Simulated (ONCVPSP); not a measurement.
# Pseudopotential generation for Ge: ONCV, PBEsol

Aim: build the potential from the settings below, then test how well it stands in for the atom: other configurations, scattering, ghost states and the plane-wave cutoff that it needs.

Method: ONCVPSP 4.0.1.1 (patched build), PBEsol, scalar-relativistic.

15 further runs of the same task are left out: 4 that didn't finish, 11 set aside as unsound or not needed.

### Step 1. Settings

Typed settings, in words:

```json
{
  "element": "germanium (Ge, Z = 32)",
  "type": "optimised norm-conserving Vanderbilt (ONCV)",
  "frozen core": "[Ar]",
  "valence charge": "14",
  "reference configuration": "3d10 4s2 4p2",
  "partial waves": "4s: rc 1.65 bohr, ncon 5, nbas 8, qcut 5.1 1/bohr, 2 projectors, debl 1.5 Ha; 4p: rc 2.05 bohr, ncon 4, nbas 7, qcut 3.4 1/bohr, 1 projector; 3d: rc 0.60 bohr, ncon 4, nbas 8, qcut 16.9 1/bohr, 1 projector",
  "local potential": "polynomial inside 0.40 bohr (lpopt 2, dvloc0 0 Ha)",
  "core correction": "polynomial model core, fcfact 0.15"
}
```

### Step 2. Generating the potential

Input file Ge.dat:

```
# ATOM AND REFERENCE CONFIGURATION
# atsym  z   nc   nv     iexc    psfile
  Ge 32.00    5    3  -116133      upf
#
#   n    l    f
    1    0    2.00
    2    0    2.00
    2    1    6.00
    3    0    2.00
    3    1    6.00
    3    2   10.00
    4    0    2.00
    4    1    2.00
#
# PSEUDOPOTENTIAL AND OPTIMIZATION
# lmax
    2
#
#   l,   rc,      ep,       ncon, nbas, qcut
    0    1.65    0.00    5    8    5.10
    1    2.05    0.00    4    7    3.40
    2    0.60    0.00    4    8   16.90
#
# LOCAL POTENTIAL
# lloc, lpopt,  rc(5),   dvloc0
    4    2    0.40    0.00
#
# VANDERBILT-KLEINMAN-BYLANDER PROJECTORs
# l, nproj, debl
    0    2    1.50
    1    1    0.70
    2    1    0.70
#
# MODEL CORE CHARGE
# icmod, fcfact, rcfact
    1    0.15    0.00
#
# LOG DERIVATIVE ANALYSIS
# epsh1, epsh2, depsh
   -3.00    5.00    0.02
#
# OUTPUT GRID
# rlmax, drl
    6.00    0.01
#
# TEST CONFIGURATIONS
# ncnf
    4
# nvcnf
#   n    l    f
    3
    3    2   10.00
    4    0    2.00
    4    1    1.00
#
    3
    3    2   10.00
    4    0    2.00
    4    1    0.00
#
    3
    3    2   10.00
    4    0    1.00
    4    1    0.00
#
    3
    3    2    9.00
    4    0    2.00
    4    1    2.00
#
```

Started as:

```
$ oncvpsp.x < Ge.dat > Ge.out
```

What the program wrote to Ge.out (without the consistency checks and plot data):

```text
ONCVPSP  (Optimized Norm-Conservinng Vanderbilt PSeudopotential)
scalar-relativistic version 4.0.1.1, modified

#   n    l    f        energy (Ha)
    1    0    2.00    -4.0247926E+02
    2    0    2.00    -5.0369946E+01
    2    1    6.00    -4.4028549E+01
    3    0    2.00    -6.1781554E+00
    3    1    6.00    -4.2418163E+00
    3    2   10.00    -1.0772108E+00
    4    0    2.00    -4.3157489E-01
    4    1    2.00    -1.4321623E-01

Reference configufation results
  iterations    26
  all-electron total energy (Ha)   -2.09729404D+03

Begin loop to  construct optimized pseudo wave functions
and semi-local pseudopoentials for all angular momenta

   Wellstate for l =  0  n =  5
     eigenvalue =   1.0684
     asymptotic potential =   1.5684
     half-point radius =  3.0858

Calculating optimized projector #   1

 for l=   0

    Fraction of norm inside rc  0.305180
    Optimizing pswf for qcut=   5.09 a_B^-1,  ecut=  12.97 Ha
    Residual kinetic energy error=  2.44D-04 Ha

    Energy error per electron        Cutoff
         Ha          eV             Ha
         0.01000     0.27211        6.06
         0.00100     0.02721        8.86
         0.00010     0.00272       45.46
         0.00001     0.00027       60.45

Calculating optimized projector #   2

 for l=   0

    Fraction of norm inside rc  0.188015
    Optimizing pswf for qcut=   5.09 a_B^-1,  ecut=  12.97 Ha
    Residual kinetic energy error=  1.17D-03 Ha

    Energy error per electron        Cutoff
         Ha          eV             Ha
         0.01000     0.27211        9.11
         0.00100     0.02721       13.26
         0.00010     0.00272       24.58
         0.00001     0.00027       76.63

Calculating optimized projector #   1

 for l=   1

    Fraction of norm inside rc  0.270095
    Optimizing pswf for qcut=   3.39 a_B^-1,  ecut=   5.75 Ha
    Residual kinetic energy error=  9.20D-04 Ha

    Energy error per electron        Cutoff
         Ha          eV             Ha
         0.01000     0.27211        1.83
         0.00100     0.02721        5.39
         0.00010     0.00272       26.45
         0.00001     0.00027       34.08

Calculating optimized projector #   1

 for l=   2

    Fraction of norm inside rc  0.438202
    Optimizing pswf for qcut=  16.92 a_B^-1,  ecut= 143.17 Ha
    Residual kinetic energy error=  1.75D-02 Ha

    Energy error per electron        Cutoff
         Ha          eV             Ha
         0.01000     0.27211      160.37
         0.00100     0.02721      599.34
         0.00010     0.00272      696.81
         0.00001     0.00027     1055.04

Construct Vanderbilt / Kleinmman-Bylander projectors

B matrix Hermiticity error, ll=   0
   1   2    1.0464E-04

  Orthonormal projector coefficients  3.1724E+01  6.7625E+00

Model core correction analysis
  based on d2Exc/dn_idn_j

d2excae - all-electron derivatives

   -3.319175D-02   -5.723037D-03   -2.453252D-03
   -5.922241D-03   -1.944346D-02   -9.742872D-03
   -2.647208D-03   -1.062490D-02   -5.559769D-03

d2excps - pseudofunction derivatives with no core correction

   -5.446014D-02   -6.137801D-03   -2.568021D-03
   -6.336111D-03   -2.026211D-02   -1.000606D-02
   -2.761212D-03   -1.088450D-02   -5.611200D-03

rms 2nd derivative error    7.098696E-03

Polynomial model core charge

d2excps - pseudofunction derivatives with core correction

   -4.774763D-02   -5.459789D-03   -2.309972D-03
   -5.659022D-03   -1.957669D-02   -9.765554D-03
   -2.503987D-03   -1.064752D-02   -5.535367D-03

rms 2nd derivative error    4.854239E-03

Pseudoatom total energy  -93.616565

Diagnostic tests using Vanderbilt-Kleinman-Bylander pseudopotentials
  1 or more projectors used as specified by nproj input data

   l    rcore       rmatch      e in        delta e   norm test  slope test

   0   1.6531594   1.7033529  -0.4315749  -0.0000019   1.0000418   0.9999654
run_diag: lschvkbbe ERROR   2   1   0  60  1.06842512E+00  9.11582610E-01
   0   1.6531594   1.7033529   1.0684251  -0.1568425   0.0698772   0.0863654

   1   2.0504163   2.1126714  -0.1432162   0.0000001   1.0000016   0.9999822

   2   0.6015282   0.6197919  -1.0772108   0.0001642   1.0000328   1.0000119

 Testing for bound ghosts
   n   l    E NL Schr. Eq   E Basis Diag.   E Cutoff

       0                       -5.066325     95.27  WARNING - GHOST(-)
   1   0       -0.431577       -0.423094     95.27

       1                       -6.930384     36.32  WARNING - GHOST(-)
   2   1       -0.143216       -0.131604     36.32

   3   2       -1.077047       -0.978833    710.98

 Testing for highly-localized positive-energy ghosts
       l    <radius>/rc     E Basis Diag.   E Cutoff

       0        0.493578       14.232992     95.27  WARNING - GHOST(+)

Test configuration 0

   n   l     f        eae           eps        diff
   1   0  2.0000 -402.47925915
   2   0  2.0000  -50.36994596
   2   1  6.0000  -44.02854919
   3   0  2.0000   -6.17815540
   3   1  6.0000   -4.24181632
   3   2 10.0000   -1.07721084   -1.07704659    1.64D-04
   4   0  2.0000   -0.43157489   -0.43157682   -1.94D-06
   4   1  2.0000   -0.14321623   -0.14321616    7.87D-08

    Total energies and differences
      AE_ref= -2.09729404D+03  AE_tst= -2.09729404D+03  dif=  0.00D+00
      PS_ref= -9.36165652D+01  PS_tst= -9.36165652D+01  dif=  3.41D-13
      PSP excitation error= -3.41D-13

Test configuration 1

   n   l     f        eae           eps        diff
   1   0  2.0000 -402.81481964
   2   0  2.0000  -50.70273372
   2   1  6.0000  -44.36169648
   3   0  2.0000   -6.51055147
   3   1  6.0000   -4.57423367
   3   2 10.0000   -1.40889149   -1.40723538    1.66D-03
   4   0  2.0000   -0.73106627   -0.73107711   -1.08D-05
   4   1  1.0000   -0.41368296   -0.41370036   -1.74D-05

    Total energies and differences
      AE_ref= -2.09729404D+03  AE_tst= -2.09702014D+03  dif=  2.74D-01
      PS_ref= -9.36165652D+01  PS_tst= -9.33426343D+01  dif=  2.74D-01
      PSP excitation error= -2.98D-05

Test configuration 2

   n   l     f        eae           eps        diff
   1   0  2.0000 -403.22436181
   2   0  2.0000  -51.10592045
   2   1  6.0000  -44.76566347
   3   0  2.0000   -6.91266269
   3   1  6.0000   -4.97630339
   3   2 10.0000   -1.80910453   -1.80522408    3.88D-03
   4   0  2.0000   -1.07613442   -1.07665245   -5.18D-04

    Total energies and differences
      AE_ref= -2.09729404D+03  AE_tst= -2.09645239D+03  dif=  8.42D-01
      PS_ref= -9.36165652D+01  PS_tst= -9.27746035D+01  dif=  8.42D-01
      PSP excitation error= -3.16D-04

Test configuration 3

   n   l     f        eae           eps        diff
   1   0  2.0000 -403.75293915
   2   0  2.0000  -51.62171909
   2   1  6.0000  -45.28256486
   3   0  2.0000   -7.42891696
   3   1  6.0000   -5.49206982
   3   2 10.0000   -2.31953567   -2.31061802    8.92D-03
   4   0  1.0000   -1.48424128   -1.48587860   -1.64D-03

    Total energies and differences
      AE_ref= -2.09729404D+03  AE_tst= -2.09517392D+03  dif=  2.12D+00
      PS_ref= -9.36165652D+01  PS_tst= -9.14949699D+01  dif=  2.12D+00
      PSP excitation error= -1.47D-03

Test configuration 4

   n   l     f        eae           eps        diff
   1   0  2.0000 -403.26502203
   2   0  2.0000  -51.19621734
   2   1  6.0000  -44.85137227
   3   0  2.0000   -6.92278726
   3   1  6.0000   -4.97786316
   3   2  9.0000   -1.79034295   -1.82346064   -3.31D-02
   4   0  2.0000   -0.83636980   -0.83183703    4.53D-03
   4   1  2.0000   -0.48490008   -0.48264926    2.25D-03

    Total energies and differences
      AE_ref= -2.09729404D+03  AE_tst= -2.09587215D+03  dif=  1.42D+00
      PS_ref= -9.36165652D+01  PS_tst= -9.21789974D+01  dif=  1.44D+00
      PSP excitation error= -1.57D-02
```

It took 3.1 s on 1 thread of Neoverse-V2, shared host.

Partial waves on a coarse radial grid (AE all-electron, PS pseudo):

| r (bohr) | 4s AE | 4s PS | 3d AE | 3d PS |
| --- | --- | --- | --- | --- |
| 0.103 | 0.1645 | 0.0056 | 0.1768 | 0.0706 |
| 0.205 | 0.1219 | 0.0144 | 0.5928 | 0.4378 |
| 0.308 | -0.1582 | 0.0306 | 0.9344 | 0.9222 |
| 0.410 | -0.3258 | 0.0583 | 1.1093 | 1.1871 |
| 0.513 | -0.3347 | 0.1005 | 1.1509 | 1.1641 |
| 0.615 | -0.2352 | 0.1561 | 1.1101 | 1.1101 |
| 0.718 | -0.0819 | 0.2229 | 1.0266 | 1.0266 |
| 0.820 | 0.0838 | 0.2956 | 0.9270 | 0.9270 |
| 0.923 | 0.2427 | 0.3725 | 0.8232 | 0.8232 |
| 1.025 | 0.3807 | 0.4498 | 0.7246 | 0.7246 |
| 1.128 | 0.4964 | 0.5265 | 0.6326 | 0.6326 |
| 1.230 | 0.5871 | 0.5973 | 0.5505 | 0.5506 |
| 1.332 | 0.6555 | 0.6579 | 0.4776 | 0.4777 |
| 1.435 | 0.7046 | 0.7049 | 0.4129 | 0.4130 |
| 1.538 | 0.7364 | 0.7363 | 0.3565 | 0.3565 |
| 1.640 | 0.7534 | 0.7534 | 0.3078 | 0.3079 |
| 1.743 | 0.7585 | 0.7585 | 0.2653 | 0.2653 |
| 1.845 | 0.7538 | 0.7537 | 0.2288 | 0.2288 |
| 1.948 | 0.7411 | 0.7411 | 0.1969 | 0.1969 |
| 2.050 | 0.7225 | 0.7224 | 0.1696 | 0.1697 |
| 2.153 | 0.6989 | 0.6989 | 0.1459 | 0.1459 |
| 2.255 | 0.6722 | 0.6722 | 0.1256 | 0.1257 |
| 2.358 | 0.6428 | 0.6428 | 0.1080 | 0.1080 |
| 2.460 | 0.6121 | 0.6121 | 0.0929 | 0.0930 |
| 2.562 | 0.5806 | 0.5805 | 0.0800 | 0.0800 |
| 2.665 | 0.5484 | 0.5484 | 0.0687 | 0.0687 |

Densities times 4π (e/bohr³); a dash where the program caps the true core:

| r (bohr) | pseudo valence | true core | model core |
| --- | --- | --- | --- |
| 0.103 | 4.712 | – | 11.12 |
| 0.308 | 89.67 | 150.2 | 10.77 |
| 0.513 | 51.64 | 57.54 | 9.291 |
| 0.718 | 20.73 | 21.34 | 6.612 |
| 0.923 | 8.411 | 6.001 | 3.618 |
| 1.128 | 3.747 | 1.545 | 1.405 |
| 1.332 | 1.971 | 0.3904 | 0.3902 |
| 1.538 | 1.213 | 0.09729 | 0.09729 |
| 1.743 | 0.8257 | 0.02457 | 0.02457 |
| 1.948 | 0.5864 | 0.006285 | 0.006285 |
| 2.153 | 0.4231 | 0.001625 | 0.001625 |
| 2.358 | 0.3071 | 0.0004246 | 0.0004246 |
| 2.562 | 0.2236 | 0.0001127 | 0.0001127 |

### Step 3. The configuration tests of the same run

Energies count from the reference configuration 3d10 4s2 4p2; the error is all-electron less pseudo.

| valence configuration | charge | ΔE all-electron (eV) | error AE − PS (meV) |
| --- | --- | --- | --- |
| 3d10 4s2 4p1 | +1 | 7.453 | -0.8 |
| 3d10 4s2 4p0 | +2 | 22.902 | -8.6 |
| 3d10 4s1 4p0 | +3 | 57.692 | -40 |
| 3d9 4s2 4p2 | +1 | 38.691 | -427 |

### Step 4. Logarithmic derivatives

Taken from the files of the generation run. The phase is arctan(r·R′/R) of the radial function R, unwrapped, with energies in Ha. A pole is an energy at which the radial function vanishes at the test radius. The pseudo phase is shifted by a multiple of π to meet the all-electron one at the reference energy. Levels narrower than the energy grid can be missing from the poles. The last column is the largest difference on the grid between −0.5 and +0.5 Ha.

| channel | radius (bohr) | reference (Ha) | poles AE | poles PS | window around the reference with phases within 0.05 rad (Ha) | largest difference near zero (rad) |
| --- | --- | --- | --- | --- | --- | --- |
| s | 1.67 | -0.43 | 2.54 | 2.54 | the whole range | 0.000 |
| p | 2.08 | -0.14 | 1.54 | 1.41 | below 1.9 | 0.004 |
| d | 0.61 | -1.08 | none | none | the whole range | 0.001 |

Phases (rad) along the scan:

| E (Ha) | p AE | p PS | d AE | d PS |
| --- | --- | --- | --- | --- |
| -2.98 | 1.300 | 1.296 | -0.555 | -0.554 |
| -2.54 | 1.264 | 1.260 | -0.657 | -0.656 |
| -2.10 | 1.211 | 1.207 | -0.750 | -0.749 |
| -1.66 | 1.129 | 1.124 | -0.834 | -0.834 |
| -1.22 | 0.976 | 0.970 | -0.909 | -0.909 |
| -0.78 | 0.618 | 0.611 | -0.976 | -0.976 |
| -0.34 | -0.265 | -0.267 | -1.037 | -1.036 |
| 0.10 | -1.027 | -1.028 | -1.091 | -1.090 |
| 0.54 | -1.322 | -1.328 | -1.139 | -1.138 |
| 0.98 | -1.463 | -1.475 | -1.182 | -1.181 |
| 1.42 | -1.551 | -1.573 | -1.222 | -1.220 |
| 1.86 | -1.621 | -1.665 | -1.257 | -1.255 |
| 2.30 | -1.691 | -1.788 | -1.290 | -1.287 |
| 2.74 | -1.778 | -2.076 | -1.319 | -1.316 |
| 3.18 | -1.923 | -3.397 | -1.346 | -1.343 |
| 3.62 | -2.278 | -4.309 | -1.371 | -1.367 |
| 4.06 | -3.364 | -4.512 | -1.395 | -1.390 |
| 4.50 | -4.163 | -4.601 | -1.416 | -1.411 |
| 4.94 | -4.408 | -4.655 | -1.437 | -1.431 |

### Step 5. Plane-wave cutoff and ghosts

Read off the output, the cutoffs (Ha) at which the residual kinetic energy of the hardest occupied pseudo-wave falls to 1 and 0.1 mHa per electron: 599 Ha and 697 Ha.

The program's own ghost test: GHOST(-) flagged for s at -137.9 eV, p at -188.6 eV; GHOST(+) flagged for s at 387.3 eV.

Cutoff (Ha) at which the first wave of each channel reaches a given error (Ha per electron):

| error | s | p | d |
| --- | --- | --- | --- |
| 1.0e-02 | 6.1 | 1.8 | 160.4 |
| 3.2e-03 | 7.4 | 2.5 | 391.6 |
| 1.0e-03 | 8.9 | 5.4 | 599.3 |
| 3.2e-04 | 10.8 | 12.8 | 650.9 |
| 1.0e-04 | 45.5 | 26.5 | 696.8 |
| 3.2e-05 | 54.9 | 31.2 | 855.6 |
| 1.0e-05 | 60.4 | 34.1 | 1055.0 |

### Step 6. Summary of results

```
                                                quantity                             value
  cutoffs for 1 and 0.1 mHa per electron, occupied waves                 599 Ha and 697 Ha
                                            bound ghosts  s at -137.86 eV, p at -188.59 eV
                                          GHOST(+) flags                       s at 387 eV
                            largest test error (AE − PS)         -427 meV, for 3d9 4s2 4p2
largest phase difference near zero energy, channels read                         0.004 rad
 rms error of d²Exc/dn², without and with the model core                 7.10 and 4.85 mHa
```

**Reading.** A bound ghost (s, p) makes it unfit for use: electrons can fall into a state that the atom doesn't have. By total energies transferability is poor: the largest error is 427 meV on 38.7 eV, for 3d9 4s2 4p2. The potential is very hard: the looser tolerance needs 599 Ha. At the looser tolerance the 3d wave is the slowest; 4s needs 9 Ha. Near zero energy the phases of the channels with partial waves agree within 0.004 rad. The program also flags highly localised states, GHOST(+) (s).
